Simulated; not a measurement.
# SrZrO2: one candidate of a structure search, part 2 of 3

Where does this trial cell of SrZrO2 go when cell and atoms are let free?

DFT PBE, scalar-relativistic, plane waves, PAW. Earlier steps stand in the parts before.

**3. Coarse relaxation**

The input, input.yaml:

```yaml
crystal:
  lattice:
    - [5.40102799, 0.0, 0.0]
    - [0.0, 3.56723012, 3.37005769]
    - [0.0, -3.56723012, 3.37005769]
  atoms:
    - { symbol: Sr, position: [0.5, 0.88430629, 0.88430629] }
    - { symbol: Zr, position: [0.0, 0.94963787, 0.94963787] }
    - { symbol: O, position: [0.5, 0.32383651, 0.77399949] }
    - { symbol: O, position: [0.5, 0.77399949, 0.32383651] }
basis:
  ecutwfc: 420
kpoints:
  mp_grid: { grid: [4, 4, 4] }
hamiltonian:
  xc: pbe
scf:
  occupations: { method: gaussian, width: 0.1 }
  lower_state_search: "off"
output:
  forces: true
  stress: true
  eigenvalues: true
relax:
  adjacent_minimum: "off"
  f_tol: 0.04
  max_steps: 70
  cell: { stress_tol: 0.4 }
```

Run with:

```bash
$ dft run input.yaml --threads 1 --pin off --max-ram 2560MiB --backend cpu --events-out ev --progress --plain --runs-dir out
```

What it wrote:

```text
Warning: RAYON_NUM_THREADS=1 ignored (pool sized by the plan → 1); use --threads N
Engine: dft, aarch64-unknown-linux-gnu
Pseudopotentials: kind: paw
Pseudopotential: Sr, paw, valence charge 10, recommended cutoff 420 eV (normal), Sr.paw
Pseudopotential: Zr, paw, valence charge 12, recommended cutoff 420 eV (normal), Zr.paw
Pseudopotential: O, paw, valence charge 6, recommended cutoff 420 eV (normal), O.paw
Functional definition: PBE
  parameter kappa = 0.804
  parameter beta = 0.06672455060314922
  exchange = pbe_x(kappa = kappa, mu = beta*pi^2/3)
  correlation = pbe_c(beta = beta)
Crystal: 4 atoms, lattice volume = 129.860 Å³
Basis set: ecut = 420 eV, 2519 PW (Γ), exchange–correlation on 80×72×72 points (8 copies of the dense FFT grid, shifted against one another)
Bands: 21, of which v1, the nominal top of the filled ones, is band 17 counted from 1 (16 counted from 0)
Symmetry: 4 space group operations
Space group: Amm2 (ITA 38), of the structure as read, at distance tolerance 5.1e-5 Å
k-points: 21 of 64 (time reversal used)
Non-local potential: Sr, projectors of the file, l = 0: 3, l = 1: 2, l = 2: 2
Non-local potential: Zr, projectors of the file, l = 0: 3, l = 1: 2, l = 2: 2, l = 3: 2
Non-local potential: O, projectors of the file, l = 0: 2, l = 1: 2, l = 2: 1
PAW form: soft (Blöchl's): semilocal exchange-correlation on the pseudo side does not see the compensation charge
PAW one-centre angular grid: Sr, 110 points (default); XC on 64 Gauss nodes
PAW one-centre angular grid: Zr, 590 points (default); XC on 64 Gauss nodes
PAW one-centre angular grid: O, 110 points (default); XC on 64 Gauss nodes
Initial density: superposition of atomic densities (neutral atoms: chi_scale 0, normalization atom), corrected by the library's trained network
Initial wavefunctions: pseudopotential atomic-orbital guess
Functional: x = pbe(κ = 0.804, μ = 0.2195149727645171), c = pbe(β = 0.06672455060314922)
SCF iter   1: F=—  HF=-8854.042846 eV  |F-HF|=—  |Δ(HF+E_count)|=         —  Δρ=2.29e-2  dr2=1.38e0  ethr=1.77e-3  ⟨swp⟩=6.4  Hψ=2491  notcnv=0
preconditioner: auto → LDOS  [metal: Δε(μ)=0.027 eV  Ē_g=7.523 eV  σ=0.100 eV  W_gap=0.15  n_scr=22 (ndim 8)  ℏωp=16.0 eV  f_vac=0.153  D(μ)=4.90/eV (n_scr^D=32)  β→1.0]
SCF iter   2: F=—  HF=-8854.108641 eV  |F-HF|=—  |Δ(HF+E_count)|=   6.58e-2  Δρ=4.76e-2  dr2=5.60e0  ethr=1.77e-3  ⟨swp⟩=2.2  Hψ=802  notcnv=0  recentre
SCF iter   3: F=—  HF=-8853.998748 eV  |F-HF|=—  |Δ(HF+E_count)|=   1.10e-1  Δρ=1.40e-2  dr2=5.61e-1  ethr=1.77e-3  ⟨swp⟩=2.0  Hψ=727  notcnv=0
SCF iter   4: F=—  HF=-8853.976496 eV  |F-HF|=—  |Δ(HF+E_count)|=   2.23e-2  Δρ=1.06e-3  dr2=1.10e-3  ethr=1.65e-3  ⟨swp⟩=1.0  Hψ=537  notcnv=0
SCF iter   5: F=—  HF=-8853.976978 eV  |F-HF|=—  |Δ(HF+E_count)|=   4.81e-4  Δρ=5.62e-4  dr2=7.21e-4  ethr=3.24e-6  ⟨swp⟩=2.0  Hψ=726  notcnv=0
SCF iter   6: F=—  HF=-8853.977035 eV  |F-HF|=—  |Δ(HF+E_count)|=   5.73e-5  Δρ=1.42e-4  dr2=2.21e-5  ethr=2.12e-6  ⟨swp⟩=1.6  Hψ=484  notcnv=0
SCF iter   7: F=—  HF=-8853.977053 eV  |F-HF|=—  |Δ(HF+E_count)|=   1.81e-5  Δρ=8.60e-5  dr2=1.58e-5  ethr=6.51e-8  ⟨swp⟩=2.2  Hψ=777  notcnv=0
SCF iter   8: F=—  HF=-8853.977054 eV  |F-HF|=—  |Δ(HF+E_count)|=   1.21e-6  Δρ=4.76e-5  dr2=5.07e-6  ethr=4.65e-8  ⟨swp⟩=1.0  Hψ=442  notcnv=0
SCF iter   9: F=—  HF=-8853.977055 eV  |F-HF|=—  |Δ(HF+E_count)|=   9.23e-8  Δρ=1.51e-5  dr2=5.20e-7  ethr=1.49e-8  ⟨swp⟩=1.0  Hψ=442  notcnv=0
SCF iter  10: F=-8853.977055 eV  HF=-8853.977055 eV  |F-HF|=1.22e-8  |Δ(HF+E_count)|=   8.79e-9  Δρ=2.98e-6  dr2=1.72e-8  ethr=2.94e-10  ⟨swp⟩=5.0  Hψ=1763  notcnv=0
SCF 1 converged in 10 iterations: F = -8853.977055 eV  dr2 = 1.72e-8
relax step   1: F+E_penalty+E_count = -8853.97705454 eV  Δ(F+E_penalty+E_count) = +0.000e0 eV  max|allowed force component| = 2.953e0 eV/Å  Δτ_max = 0.0000 Å  P = -2.393 GPa  Ω = 129.860 Å³  (10 SCF iters, dr2 threshold 1.00e-7 eV, accepted)
Crystal: 4 atoms, lattice volume = 126.466 Å³
Basis set: ecut = 420 eV, 2467 PW (Γ), exchange–correlation on 80×72×72 points (8 copies of the dense FFT grid, shifted against one another)
Initial density: handed on by an earlier stage of this run
Initial wavefunctions: those handed on with the density
iter 1 solved again at ethr=1.29e-3 eV; its pass at ethr=3.10e-3 eV (dr2=4.38e-1 eV) is discarded
SCF iter   1: F=—  HF=-8854.968073 eV  |F-HF|=—  |Δ(HF+E_count)|=         —  Δρ=1.74e-2  dr2=4.32e-1  ethr=1.29e-3  ⟨swp⟩=1.0  Hψ=2799  notcnv=0
preconditioner: auto → LDOS  [metal: Δε(μ)=0.005 eV  Ē_g=7.366 eV  σ=0.100 eV  W_gap=0.03  n_scr=22 (ndim 8)  ℏωp=16.2 eV  f_vac=0.146  D(μ)=7.60/eV (n_scr^D=80)  β→1.0]
SCF iter   2: F=—  HF=-8854.946866 eV  |F-HF|=—  |Δ(HF+E_count)|=   2.12e-2  Δρ=1.62e-2  dr2=3.63e-1  ethr=1.27e-3  ⟨swp⟩=2.4  Hψ=848  notcnv=0
SCF iter   3: F=—  HF=-8854.880940 eV  |F-HF|=—  |Δ(HF+E_count)|=   6.59e-2  Δρ=2.06e-3  dr2=6.30e-3  ethr=1.07e-3  ⟨swp⟩=2.7  Hψ=851  notcnv=0
SCF iter   4: F=—  HF=-8854.881242 eV  |F-HF|=—  |Δ(HF+E_count)|=   3.02e-4  Δρ=8.65e-4  dr2=1.19e-3  ethr=1.85e-5  ⟨swp⟩=2.3  Hψ=767  notcnv=0
SCF iter   5: F=—  HF=-8854.881410 eV  |F-HF|=—  |Δ(HF+E_count)|=   1.68e-4  Δρ=3.23e-4  dr2=1.65e-4  ethr=3.51e-6  ⟨swp⟩=2.8  Hψ=797  notcnv=0
SCF iter   6: F=—  HF=-8854.881398 eV  |F-HF|=—  |Δ(HF+E_count)|=   1.23e-5  Δρ=1.61e-4  dr2=6.14e-5  ethr=4.85e-7  ⟨swp⟩=2.8  Hψ=753  notcnv=0
SCF iter   7: F=—  HF=-8854.881408 eV  |F-HF|=—  |Δ(HF+E_count)|=   1.05e-5  Δρ=9.33e-5  dr2=1.01e-5  ethr=1.81e-7  ⟨swp⟩=1.9  Hψ=493  notcnv=0
SCF iter   8: F=—  HF=-8854.881409 eV  |F-HF|=—  |Δ(HF+E_count)|=   1.02e-6  Δρ=3.43e-5  dr2=2.60e-6  ethr=2.98e-8  ⟨swp⟩=2.2  Hψ=687  notcnv=0
SCF iter   9: F=-8854.881410 eV  HF=-8854.881410 eV  |F-HF|=3.15e-8  |Δ(HF+E_count)|=   4.01e-7  Δρ=1.04e-5  dr2=1.62e-7  ethr=1.18e-9  ⟨swp⟩=3.9  Hψ=1869  notcnv=0
SCF 2 converged in 9 iterations: F = -8854.881410 eV  dr2 = 1.62e-7
relax step   2: F+E_penalty+E_count = -8854.88140974 eV  Δ(F+E_penalty+E_count) = -9.044e-1 eV  max|allowed force component| = 2.654e0 eV/Å  Δτ_max = 0.1949 Å  P = -3.239 GPa  Ω = 126.466 Å³  energy of the carried Pulay correction = +3.935e-3 eV  (9 SCF iters, dr2 threshold 4.00e-7 eV, accepted)
Crystal: 4 atoms, lattice volume = 122.377 Å³
Basis set: ecut = 420 eV, 2369 PW (Γ), exchange–correlation on 80×72×72 points (8 copies of the dense FFT grid, shifted against one another)
SCF iter   1: F=—  HF=-8856.311451 eV  |F-HF|=—  |Δ(HF+E_count)|=         —  Δρ=2.96e-2  dr2=1.66e0  ethr=3.10e-3  ⟨swp⟩=6.8  Hψ=2205  notcnv=0
preconditioner: auto → LDOS  [metal: Δε(μ)=0.118 eV  Ē_g=7.590 eV  σ=0.100 eV  W_gap=0.49  n_scr=22 (ndim 8)  ℏωp=16.4 eV  f_vac=0.121  D(μ)=4.87/eV (n_scr^D=32)  β→1.0]
SCF iter   2: F=—  HF=-8856.592924 eV  |F-HF|=—  |Δ(HF+E_count)|=   2.81e-1  Δρ=7.43e-2  dr2=1.38e1  ethr=3.10e-3  ⟨swp⟩=2.5  Hψ=1026  notcnv=0  recentre
SCF iter   3: F=—  HF=-8856.130840 eV  |F-HF|=—  |Δ(HF+E_count)|=   4.62e-1  Δρ=1.30e-2  dr2=3.66e-1  ethr=3.10e-3  ⟨swp⟩=2.1  Hψ=758  notcnv=0
SCF iter   4: F=—  HF=-8856.109642 eV  |F-HF|=—  |Δ(HF+E_count)|=   2.12e-2  Δρ=2.00e-3  dr2=6.31e-3  ethr=1.08e-3  ⟨swp⟩=1.2  Hψ=581  notcnv=0
SCF iter   5: F=—  HF=-8856.109396 eV  |F-HF|=—  |Δ(HF+E_count)|=   2.46e-4  Δρ=8.25e-4  dr2=1.13e-3  ethr=1.86e-5  ⟨swp⟩=2.2  Hψ=669  notcnv=0
SCF iter   6: F=—  HF=-8856.109431 eV  |F-HF|=—  |Δ(HF+E_count)|=   3.50e-5  Δρ=4.63e-4  dr2=4.72e-4  ethr=3.33e-6  ⟨swp⟩=1.0  Hψ=442  notcnv=0
SCF iter   7: F=—  HF=-8856.109428 eV  |F-HF|=—  |Δ(HF+E_count)|=   2.57e-6  Δρ=9.13e-5  dr2=9.27e-6  ethr=1.39e-6  ⟨swp⟩=1.3  Hψ=448  notcnv=0
SCF iter   8: F=—  HF=-8856.109355 eV  |F-HF|=—  |Δ(HF+E_count)|=   7.31e-5  Δρ=2.18e-5  dr2=8.00e-7  ethr=2.73e-8  ⟨swp⟩=2.0  Hψ=769  notcnv=0
SCF iter   9: F=-8856.109355 eV  HF=-8856.109355 eV  |F-HF|=2.15e-7  |Δ(HF+E_count)|=   2.94e-7  Δρ=1.07e-5  dr2=3.11e-7  ethr=1.18e-9  ⟨swp⟩=6.0  Hψ=2072  notcnv=0
SCF 3 converged in 9 iterations: F = -8856.109355 eV  dr2 = 3.11e-7
relax step   3: F+E_penalty+E_count = -8856.10935514 eV  Δ(F+E_penalty+E_count) = -1.228e0 eV  max|allowed force component| = 2.702e0 eV/Å  Δτ_max = 0.1948 Å  P = -4.237 GPa  Ω = 122.377 Å³  energy of the carried Pulay correction = +8.818e-3 eV  (9 SCF iters, dr2 threshold 4.00e-7 eV, accepted)
[... from here on, the SCF cycles and remarks between the steps are left out ...]
relax step   4: F+E_penalty+E_count = -8857.57854333 eV  Δ(F+E_penalty+E_count) = -1.469e0 eV  max|allowed force component| = 2.606e0 eV/Å  Δτ_max = 0.1993 Å  P = -5.545 GPa  Ω = 118.494 Å³  energy of the carried Pulay correction = +1.360e-2 eV  (10 SCF iters, dr2 threshold 4.00e-7 eV, accepted)
relax step   5: F+E_penalty+E_count = -8859.29678204 eV  Δ(F+E_penalty+E_count) = -1.718e0 eV  max|allowed force component| = 2.030e0 eV/Å  Δτ_max = 0.1982 Å  P = -7.076 GPa  Ω = 113.595 Å³  energy of the carried Pulay correction = +1.986e-2 eV  (9 SCF iters, dr2 threshold 4.00e-7 eV, accepted)
relax step   6: F+E_penalty+E_count = -8860.95762900 eV  Δ(F+E_penalty+E_count) = -1.661e0 eV  max|allowed force component| = 1.318e0 eV/Å  Δτ_max = 0.1903 Å  P = -8.810 GPa  Ω = 108.471 Å³  energy of the carried Pulay correction = +2.668e-2 eV  (8 SCF iters, dr2 threshold 4.00e-7 eV, accepted)
relax step   7: F+E_penalty+E_count = -8862.35637105 eV  Δ(F+E_penalty+E_count) = -1.399e0 eV  max|allowed force component| = 9.510e-1 eV/Å  Δτ_max = 0.1186 Å  P = -9.894 GPa  Ω = 102.846 Å³  energy of the carried Pulay correction = +3.452e-2 eV  (8 SCF iters, dr2 threshold 4.00e-7 eV, accepted)
relax step   8: F+E_penalty+E_count = -8863.56199225 eV  Δ(F+E_penalty+E_count) = -1.206e0 eV  max|allowed force component| = 6.996e-1 eV/Å  Δτ_max = 0.0525 Å  P = -9.452 GPa  Ω = 96.999 Å³  energy of the carried Pulay correction = +4.307e-2 eV  (7 SCF iters, dr2 threshold 4.00e-7 eV, accepted)
relax step   9: F+E_penalty+E_count = -8864.73550569 eV  Δ(F+E_penalty+E_count) = -1.174e0 eV  max|allowed force component| = 6.553e-1 eV/Å  Δτ_max = 0.0401 Å  P = -7.499 GPa  Ω = 91.236 Å³  energy of the carried Pulay correction = +5.195e-2 eV  (7 SCF iters, dr2 threshold 4.00e-7 eV, accepted)
relax step  10: F+E_penalty+E_count = -8865.74177257 eV  Δ(F+E_penalty+E_count) = -1.006e0 eV  max|allowed force component| = 6.940e-1 eV/Å  Δτ_max = 0.0358 Å  P = -3.613 GPa  Ω = 85.960 Å³  energy of the carried Pulay correction = +6.050e-2 eV  (7 SCF iters, dr2 threshold 4.00e-7 eV, accepted)
relax step  11: F+E_penalty+E_count = -8866.55823414 eV  Δ(F+E_penalty+E_count) = -8.165e-1 eV  max|allowed force component| = 6.072e-1 eV/Å  Δτ_max = 0.0759 Å  P = -1.090 GPa  Ω = 82.721 Å³  energy of the carried Pulay correction = +6.595e-2 eV  (7 SCF iters, dr2 threshold 4.00e-7 eV, accepted)
relax step  12: F+E_penalty+E_count = -8866.94567007 eV  Δ(F+E_penalty+E_count) = -3.874e-1 eV  max|allowed force component| = 5.934e-1 eV/Å  Δτ_max = 0.1226 Å  P = +3.704 GPa  Ω = 79.988 Å³  energy of the carried Pulay correction = +7.068e-2 eV  (8 SCF iters, dr2 threshold 4.00e-7 eV, accepted)
relax step  13: F+E_penalty+E_count = -8867.10180850 eV  Δ(F+E_penalty+E_count) = -1.561e-1 eV  max|allowed force component| = 4.111e-1 eV/Å  Δτ_max = 0.1951 Å  P = -0.339 GPa  Ω = 82.640 Å³  energy of the carried Pulay correction = +6.609e-2 eV  (7 SCF iters, dr2 threshold 4.00e-7 eV, accepted)
relax step  14: F+E_penalty+E_count = -8867.15236586 eV  Δ(F+E_penalty+E_count) = -5.056e-2 eV  max|allowed force component| = 4.828e-1 eV/Å  Δτ_max = 0.1956 Å  P = -0.643 GPa  Ω = 81.182 Å³  energy of the carried Pulay correction = +6.860e-2 eV  (7 SCF iters, dr2 threshold 4.00e-7 eV, accepted)
relax step  15: F+E_penalty+E_count = -8867.21011030 eV  Δ(F+E_penalty+E_count) = -5.774e-2 eV  max|allowed force component| = 3.427e-2 eV/Å  Δτ_max = 0.1640 Å  P = -0.193 GPa  Ω = 83.445 Å³  energy of the carried Pulay correction = +6.471e-2 eV  (7 SCF iters, dr2 threshold 4.00e-7 eV, accepted)
relax step  16: F+E_penalty+E_count = -8867.21309739 eV  Δ(F+E_penalty+E_count) = -2.987e-3 eV  max|allowed force component| = 2.292e-3 eV/Å  Δτ_max = 0.0150 Å  P = -0.033 GPa  Ω = 82.816 Å³  energy of the carried Pulay correction = +6.579e-2 eV  (6 SCF iters, dr2 threshold 4.00e-7 eV, accepted)
Basis set: ecut = 420 eV, 1641 PW (Γ), exchange–correlation on 48×72×72 points (8 copies of the dense FFT grid, shifted against one another)
Initial wavefunctions: pseudopotential atomic-orbital guess (no wavefunctions were taken with the density)
iter 1 solved again at ethr=2.99e-7 eV; its pass at ethr=3.10e-3 eV (dr2=1.02e-4 eV) is discarded
SCF iter   1: F=—  HF=-8867.208931 eV  |F-HF|=—  |Δ(HF+E_count)|=         —  Δρ=3.43e-4  dr2=1.08e-5  ethr=2.99e-7  ⟨swp⟩=3.5  Hψ=3916  notcnv=0
preconditioner: auto → Resta (q_TF=auto, 2.352 Å⁻¹)  ε∞=3.9  [insulator: Δε(μ)=0.203 eV  Ē_g=11.673 eV  σ=0.100 eV  W_gap=0.84  n_scr=18 (ndim 8)  ℏωp=20.0 eV  f_vac=0.000  D(μ)=0.18/eV (n_scr^D=0)  ε∞_Penn≈3.9]
SCF iter   2: F=—  HF=-8867.208993 eV  |F-HF|=—  |Δ(HF+E_count)|=   6.24e-5  Δρ=1.75e-4  dr2=3.63e-6  ethr=3.18e-8  ⟨swp⟩=2.0  Hψ=682  notcnv=0
SCF iter   3: F=—  HF=-8867.209020 eV  |F-HF|=—  |Δ(HF+E_count)|=   2.67e-5  Δρ=6.39e-5  dr2=1.13e-6  ethr=1.07e-8  ⟨swp⟩=2.0  Hψ=692  notcnv=0
SCF iter   4: F=—  HF=-8867.209022 eV  |F-HF|=—  |Δ(HF+E_count)|=   2.35e-6  Δρ=4.64e-6  dr2=5.35e-9  ethr=3.33e-9  ⟨swp⟩=2.0  Hψ=690  notcnv=0
SCF iter   5: F=-8867.209022 eV  HF=-8867.209022 eV  |F-HF|=4.71e-10  |Δ(HF+E_count)|=   1.31e-8  Δρ=9.81e-7  dr2=5.13e-10  ethr=7.53e-12  ⟨swp⟩=5.5  Hψ=1862  notcnv=0
SCF 17 converged in 5 iterations: F = -8867.209022 eV  dr2 = 5.13e-10
relax step  17: F+E_penalty+E_count = -8867.20902206 eV  Δ(F+E_penalty+E_count) = +4.075e-3 eV  max|allowed force component| = 2.306e-3 eV/Å  Δτ_max = 0.0000 Å  P = -0.125 GPa  Ω = 82.816 Å³  stress off target by 2.62e-1 GPa  SCF on the basis re-selected at this cell (its energy is not comparable with the rows above)  (5 SCF iters)
basis re-selected at this cell: Δ(F+E_penalty+E_count) = +4.075e-3 eV, ΔP = -0.092 GPa vs the last step (what re-selecting the basis moved, of the pressure what is left beyond the Pulay correction that the steps carried, after the strain that the cell walked since its last selection, with what the two solves' SCF thresholds leave and, on support functions, any second-order correction that the steps lacked; it is no measure of the basis error at this ecutwfc). The dense FFT grid was sized anew with the basis: this SCF ran on 24×36×36 points, the steps before it on 40×36×36, so part of this shift can come from that change (see relax.cell in the input reference). This SCF's stress stands 2.62e-1 GPa from its target on what of the cell is left free (relax.cell.stress_tol is 4.00e-1 GPa) and its largest allowed force component is 2.31e-3 eV/Å (relax.f_tol is 4.00e-2 eV/Å): within both
SCF converged after 5 iterations
Free energy (F): -8867.209022 eV
Harris-Foulkes:  -8867.209022 eV  (|F-HF|=4.71e-10)
Internal energy: -8867.208119 eV  (E = F + TS)
E sigma→0 (E₀):  -8867.208571 eV
Entropy (-TS):   -0.000903 eV (-0.226 meV/atom)
Fermi energy:    8.504078 eV
--- Per-component energies (eV) ---
  E_band       = -276.975243
  E_kinetic    = 928.026972
  E_local      = -2488.435502  (includes V_loc(G=0)·N_el)
  E_nonlocal   = 375.622817
  E_hartree    = 820.136198
  E_xc         = -483.085437
  E_vxc        = -541.834305  (∫ρ·V_xc dr)
  E_paw        = -5963.486118  (= ΣΔE_a)
  E_vpaw       = -190.632647  (= ΣTr[D̂ρ^β])
  E_aug_tail   = 0.004911  (compensation charges beyond the density's cutoff)
  E_ewald      = -2055.991959
  E_smearing   = -0.000903  (= −TS)
  E_closure    = 0.000000  (closes the sum)
  Σ components = -8867.209022   (vs F -8867.209022, Δ=0.00e0)
--- Forces (eV/Å), atoms counted from 1 ---
  atom   1  Sr     0.00000000     0.00000000    -0.00220992
  atom   2  Zr     0.00000000     0.00000000    -0.00155088
  atom   3  O      0.00000000    -0.00230557     0.00188161
  atom   4  O      0.00000000     0.00230557     0.00188161
  max |Σ_I F_I| component: 2.43e-6 eV/Å
--- Stress (GPa, compression-positive) ---
       -0.262395      -0.000000      -0.000000
       -0.000000       0.027705      -0.000000
       -0.000000      -0.000000      -0.140767
  P = ⅓ Tr σ = -0.1252 GPa (-1.252 kbar)
--- Band table (eV; the first three rows and the last of 21) ---
  k-point 0: bands = ["-40.9956", "-26.9702", "-19.3423", "-18.9773", "-18.8432", "-10.3297", "-9.9875", "-9.0277", "-8.6508", "-7.9137", "2.2537", "2.9820", "3.7001", "4.9551", "5.3988", "5.7521", "6.3501", "9.5321", "10.8323", "10.9721", "11.2120"]
  k-point 1: bands = ["-40.9955", "-26.9700", "-19.3427", "-18.9775", "-18.8431", "-10.6097", "-9.5561", "-9.0307", "-8.6506", "-8.0954", "2.5220", "2.9827", "3.8829", "4.6686", "5.3488", "5.3829", "7.0008", "9.3074", "10.7679", "10.8575", "11.2655"]
  k-point 2: bands = ["-40.9955", "-26.9697", "-19.3432", "-18.9776", "-18.8430", "-10.7544", "-9.1699", "-9.0419", "-8.6505", "-8.3586", "2.8761", "2.9834", "4.1621", "4.3272", "4.9380", "5.3672", "8.1815", "8.3000", "10.5741", "10.8844", "11.1964"]
  k-point 20: bands = ["-40.9467", "-26.8476", "-19.6784", "-19.0971", "-18.9277", "-10.5866", "-9.7497", "-9.0207", "-8.9012", "-8.1617", "3.1852", "3.5406", "4.2324", "4.4140", "4.9424", "5.5337", "8.8990", "9.4095", "10.1642", "10.9250", "11.1153"]
--- Relaxed structure (16 steps of the walk, 16 accepted, 1 SCFs on fresh bases) ---
  F+E_penalty+E_count = -8867.20902206 eV   max|allowed force component| = 2.306e-3 eV/Å   (the final SCF, on the basis selected at the relaxed cell)
  cell:  # Å, volume = 82.8156 Å³
    - [3.278438232631436, 1.704917535149535e-32, 2.5676468902854446e-33]
    - [1.2862634689443048e-32, 3.7157622704217306, 3.3991259318285674]
    - [-9.658386104235826e-33, -3.7157622704217306, 3.3991259318285674]
  atoms:
    - { symbol: Sr, position: [0.5, 0.6089986726049607, 0.6089986726049607] }
    - { symbol: Zr, position: [-2.0057951851455583e-35, 1.1081346082344175, 1.1081346082344175] }
    - { symbol: O, position: [0.5, 0.2834469520372498, 0.9311999271233722] }
    - { symbol: O, position: [0.5, 0.9311999271233722, 0.2834469520372498] }
```

Wall time 2.1 min (1 thread of Arm Neoverse V1, shared host); peak memory 0.42 GiB.

Step by step:

```
step  energy from step 1 (eV/cell)  largest force component (eV/Å)  pressure (GPa)  volume (Å³)
   1                        0.0000                          2.9531           -2.39       129.86
   2                       -0.9044                          2.6542           -3.24       126.47
   3                       -2.1323                          2.7016           -4.24       122.38
   4                       -3.6015                          2.6057           -5.55       118.49
   5                       -5.3197                          2.0299           -7.08       113.60
   6                       -6.9806                          1.3182           -8.81       108.47
   7                       -8.3793                          0.9510           -9.89       102.85
   8                       -9.5849                          0.6996           -9.45        97.00
   9                      -10.7585                          0.6553           -7.50        91.24
  10                      -11.7647                          0.6940           -3.61        85.96
  11                      -12.5812                          0.6072           -1.09        82.72
  12                      -12.9686                          0.5934            3.70        79.99
  13                      -13.1248                          0.4111           -0.34        82.64
  14                      -13.1753                          0.4828           -0.64        81.18
  15                      -13.2331                          0.0343           -0.19        83.45
  16                      -13.2360                          0.0023           -0.03        82.82
  17                      -13.2320                          0.0023           -0.13        82.82
```

Step 1 is the start. Step 17 repeats the geometry before it on a plane-wave basis chosen anew for that cell, so its energy need not be comparable with the rows above.

Lengths and angles in the start's conventional setting:

|  | before | after | change |
| --- | --- | --- | --- |
| a (Å) | 5.401 | 3.278 | -39.3 % |
| b (Å) | 7.134 | 7.432 | +4.2 % |
| c (Å) | 6.740 | 6.798 | +0.9 % |
| volume (Å³/atom) | 32.46 | 20.70 | -36.2 % |
| shortest distance (Å) | 2.253 | 2.098 | -6.9 % |
| space group (0.01 Å) | Amm2 | Amm2 | same |

The run keeps the 4 symmetry operations of the start, so it could not have lowered the symmetry.

(Continued in part 3 of 3.)
